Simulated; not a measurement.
# BiB (zincblende type): testing the settings of optics runs, part 2 of 2

Which of these optics inputs for BiB (zincblende type) end well? Each is run as it stands.

Plane waves, PAW; the settings change from run to run, as each input shows; no spin-orbit coupling unless a run is so named. Earlier steps stand in the parts before.

## Step 4: Input 3

The input, input.yaml:

```yaml
crystal:
  lattice:
    - [0.0, 2.7448744688, 2.7448744688]
    - [2.7448744688, 0.0, 2.7448744688]
    - [2.7448744688, 2.7448744688, 0.0]
  atoms:
    - { symbol: B, position: [0.0, 0.0, 0.0] }
    - { symbol: Bi, position: [0.25, 0.25, 0.25] }
kpoints:
  mp_grid: { grid: [4, 4, 4] }
hamiltonian:
  xc: lda
scf:
  occupations: { method: fixed }
output:
  optics:
    e_range: [0, 6]
    de: 0.1
    sigma: 0.4
    scissors: 2.5
    scheme: fermi_dirac
    bands: auto
```

Launch:

```sh
dft run input.yaml --threads 4 --pin off --max-ram 3686MiB --backend cpu --events-out ev --progress --plain --runs-dir out
```

What it wrote:

```text
Warning: RAYON_NUM_THREADS=4 ignored (pool sized by the plan → 4); use --threads N
Engine: dft, aarch64-unknown-linux-gnu
Pseudopotentials: kind: paw
Pseudopotential: B, paw, valence charge 3, recommended cutoff 420 eV (normal), B.paw
Pseudopotential: Bi, paw, valence charge 15, recommended cutoff 420 eV (normal), Bi.paw
Functional definition: SPW92
  exchange = slater_x
  correlation = pw_c
Crystal: 2 atoms, lattice volume = 41.362 Å³
Basis set: ecut = 420 eV, 869 PW (Γ)
Bands: 13, of which v1, the nominal top of the filled ones, is band 9 counted from 1 (8 counted from 0)
Symmetry: 24 space group operations
Space group: F-43m (ITA 216), of the structure as read, at distance tolerance 3.5e-5 Å
k-points: 8 of 64 (time reversal used)
Non-local potential: B, projectors of the file, l = 0: 2, l = 1: 2, l = 2: 1
Non-local potential: Bi, projectors of the file, l = 0: 2, l = 1: 2, l = 2: 2, l = 3: 2
PAW form: soft (Blöchl's): semilocal exchange-correlation on the pseudo side does not see the compensation charge
PAW frozen core: B, regenerated for the run's functional, and the local potential with it (the file was generated under x = pbe(κ = 0.804, μ = 0.2195149727645171), c = pbe(β = 0.06672455060314922))
PAW frozen core: Bi, regenerated for the run's functional, and the local potential with it (the file was generated under x = pbe(κ = 0.804, μ = 0.2195149727645171), c = pbe(β = 0.06672455060314922))
PAW one-centre angular grid: B, 110 points (default); XC on 64 Gauss nodes
PAW one-centre angular grid: Bi, 590 points (default); XC on 64 Gauss nodes
Initial density: superposition of atomic densities (neutral atoms: chi_scale 0, normalization atom), corrected by the library's trained network
Initial wavefunctions: pseudopotential atomic-orbital guess
Functional: x = slater, c = lda
SCF iter   1: F=—  HF=-12233.801350 eV  |F-HF|=—  |Δ(HF+E_count)|=         —  Δρ=6.23e-3  dr2=2.04e-2  ethr=1.77e-3  ⟨swp⟩=4.1  Hψ=478  notcnv=0  defer=9
preconditioner: auto → none  [insulator: Δε(μ)=0.343 eV  Ē_g=19.545 eV  n_scr=14 (ndim 8)  ℏωp=24.5 eV  f_vac=0.009  ε∞_Penn≈2.6]
SCF iter   2: F=—  HF=-12233.796279 eV  |F-HF|=—  |Δ(HF+E_count)|=   5.07e-3  Δρ=2.56e-3  dr2=2.90e-3  ethr=1.14e-4  ⟨swp⟩=2.1  Hψ=206  notcnv=0  defer=12
SCF iter   3: F=—  HF=-12233.795377 eV  |F-HF|=—  |Δ(HF+E_count)|=   9.02e-4  Δρ=1.10e-3  dr2=2.49e-4  ethr=1.61e-5  ⟨swp⟩=2.2  Hψ=160  notcnv=0  defer=12
SCF iter   4: F=—  HF=-12233.795348 eV  |F-HF|=—  |Δ(HF+E_count)|=   2.81e-5  Δρ=1.94e-4  dr2=1.09e-5  ethr=1.38e-6  ⟨swp⟩=1.4  Hψ=107  notcnv=0  defer=7
SCF iter   5: F=—  HF=-12233.795333 eV  |F-HF|=—  |Δ(HF+E_count)|=   1.53e-5  Δρ=1.93e-5  dr2=6.01e-8  ethr=6.06e-8  ⟨swp⟩=1.8  Hψ=112  notcnv=0  defer=1
SCF iter   6: F=—  HF=-12233.795344 eV  |F-HF|=—  |Δ(HF+E_count)|=   1.06e-5  Δρ=1.50e-6  dr2=4.23e-10  ethr=3.34e-10  ⟨swp⟩=2.4  Hψ=161  notcnv=0
SCF iter   7: F=—  HF=-12233.795344 eV  |F-HF|=—  |Δ(HF+E_count)|=  1.95e-10  Δρ=2.15e-7  dr2=2.36e-11  ethr=2.35e-12  ⟨swp⟩=2.2  Hψ=177  notcnv=0
SCF iter   8: F=-12233.795344 eV  HF=-12233.795344 eV  |F-HF|=3.64e-12  |Δ(HF+E_count)|=  4.37e-11  Δρ=5.11e-8  dr2=1.96e-12  ethr=1.00e-12  ⟨swp⟩=4.0  Hψ=372  notcnv=0
SCF 1 converged in 8 iterations: F = -12233.795344 eV  dr2 = 1.96e-12
NSCF: frozen V_eff on 8 k-points
Optics k sum: 0 of 8 k-points
[...]
NSCF: frozen V_eff on 1 k-points
output.optics: what the bands over the 44 summed would add to eps1, eps2 and the energy-loss function is held between a lower and an upper bound (5 Lanczos steps). eps1, eps2 and their loss function (loss_summed_bands) are given on every row as the summed bands alone make them. Along an axis, on a row where the two bounds hold the loss function to about 1 % of the greater of itself and 0.5 % of |1/eps|, its cell (loss_completed) is given, with the completed eps1 and eps2 that it is formed of (a cell that is left empty reads nan in the table and null in the record). The two bounds hold it so along every axis on all 61 rows up to 6.000 eV. The run works to bound the rows up to 31.918 eV and no higher ones: a peak of the loss function over that energy may be left empty with no warning. To have the run work for it, set output.optics.bands.spectra_wanted_up_to to a higher energy. perfect_screening_sum, loss_f_sum_n_eff and, beside carriers, perfect_screening_limit are those of loss_summed_bands: over the bounded function the two sums would run over rows that are not all bounded, and lack what the bands left out lay past the top of the energy grid. Bounded is said of the bands left out alone, which are those that the basis at basis.ecutwfc holds: it says nothing of that cutoff, of the k-point mesh, of what the sum inside its cells errs by (eps2_relative_error), of the factors of all_electron_strengths, nor of how far the SCF is converged. The bands left out are taken at the k-points, and what their mean over the points' cells stands off that by is in neither bound: the run's estimate of it, which the test of a row counts in, is 0.00 % of |eps| at the most among the values given; where the mean stood off by over 0.5 % the points' spread read 0.1 to 3 times that
SCF converged after 8 iterations
Free energy (F): -12233.795344 eV
Harris-Foulkes:  -12233.795344 eV  (|F-HF|=3.64e-12)
Internal energy: -12233.795344 eV  (E = F + TS)
E sigma→0 (E₀):  -12233.795344 eV
Fermi energy:    10.297348 eV
--- Per-component energies (eV) ---
  E_band       = -93.190839
  E_kinetic    = 349.911995
  E_local      = -1556.352915  (includes V_loc(G=0)·N_el)
  E_nonlocal   = 575.758710
  E_hartree    = 505.872882
  E_xc         = -179.832873
  E_vxc        = -179.579759  (∫ρ·V_xc dr)
  E_paw        = -10427.480590  (= ΣΔE_a)
  E_vpaw       = -294.674147  (= ΣTr[D̂ρ^β])
  E_aug_tail   = -0.000537  (compensation charges beyond the density's cutoff)
  E_ewald      = -1501.712966
  E_core_change = 0.040949  (= ΣΔE_core)
  E_smearing   = -0.000000  (= −TS)
  E_closure    = 0.000000  (closes the sum)
  Σ components = -12233.795344   (vs F -12233.795344, Δ=0.00e0)
--- Band table (eV; the first three rows and the last of 8) ---
  k-point 0: bands = ["-12.7586", "-12.7586", "-12.7586", "-12.6716", "-12.6716", "-3.8790", "10.2973", "10.2973", "10.2973", "10.6341", "13.0361", "13.0361", "13.0361"]
  k-point 1: bands = ["-12.7552", "-12.7407", "-12.7407", "-12.6674", "-12.6674", "-3.1130", "5.6201", "9.3045", "9.3045", "11.0545", "14.1354", "14.1354", "14.9696"]
  k-point 2: bands = ["-12.7527", "-12.7333", "-12.7333", "-12.6525", "-12.6525", "-1.8449", "2.6379", "8.6842", "8.6842", "10.7036", "14.4033", "14.4033", "16.1705"]
  k-point 7: bands = ["-12.7522", "-12.7201", "-12.6937", "-12.6702", "-12.6566", "-0.9089", "2.9082", "5.7055", "6.1188", "13.5712", "14.1191", "15.3160", "16.2555"]
```

It took 5.8 s on 4 threads of Arm Neoverse V2, shared host; peak memory 0.41 GiB.

From the head of optics.tsv:

```
# eps_inf(xx yy zz) = 10.829037 10.829037 10.829037
# eps_inf_bands = all
# eps_inf_summed_bands(xx yy zz) = 10.806818 10.806818 10.806818
# eps_inf_completed(xx yy zz) = 10.829037 10.829037 10.829037
# eps2_relative_error = 0.0038
# eps_inf_relative_error = 0.0037
# f_sum_n_eff(xx yy zz) = 20.169811 20.169811 20.169811 of n_electrons = 18.000000
# n_bands = 44
# n_bands_set_by = photon_energy
# valid_up_to_ev = 39.434669
# least_direct_gap_ev = 3.367743e-1 at k(fractional) = 0.000000 0.000000 0.000000, k_point = 0, channel = 0, bands = 8 9 (counted from 0)
```

The dielectric function from optics.tsv (isotropic), one row in 4:

```
E (eV)  ε₂ xx  ε₁ xx
  0.90   0.02  11.12
  1.30   0.06  11.50
  1.70   0.15  12.08
  2.10   0.39  12.93
  2.50   0.93  14.05
  2.90   2.01  15.38
  3.30   3.82  16.68
  3.70   6.49  17.54
  4.10   9.81  17.30
  4.50  12.87  15.68
  4.90  14.92  13.37
  5.30  16.32  11.21
  5.70  17.74   9.06
```

## Step 5: Summary

This closing draws on all 2 parts.

```tsv
input	settings	ended	result	time
1	PBEsol, 8×8×8, fermi-dirac width 0.03 eV, scissors 0 eV	converged	ε∞ 19.36; tallest peak of ε₂: 33.1 at 4.20 eV	5.5 s
2	LDA, 4×4×4, fermi-dirac width 0.4 eV, scissors 2.5 eV	converged	ε∞ 10.83; tallest peak of ε₂: 20.0 at 6.40 eV	5.8 s
3	LDA, 4×4×4, fermi-dirac width 0.4 eV, scissors 2.5 eV	converged	ε∞ 10.83; tallest peak of ε₂: no peak (range ends at 6.0 eV)	5.8 s
```

3 converged. Among the runs without a faulty setting ε∞ spans 10.83 (LDA, scissors 2.5 eV) to 19.36 (PBEsol, scissors 0 eV); meshes, bands summed and other settings differ too, as the inputs show. These numbers test the settings; they aren't properties of the solid.
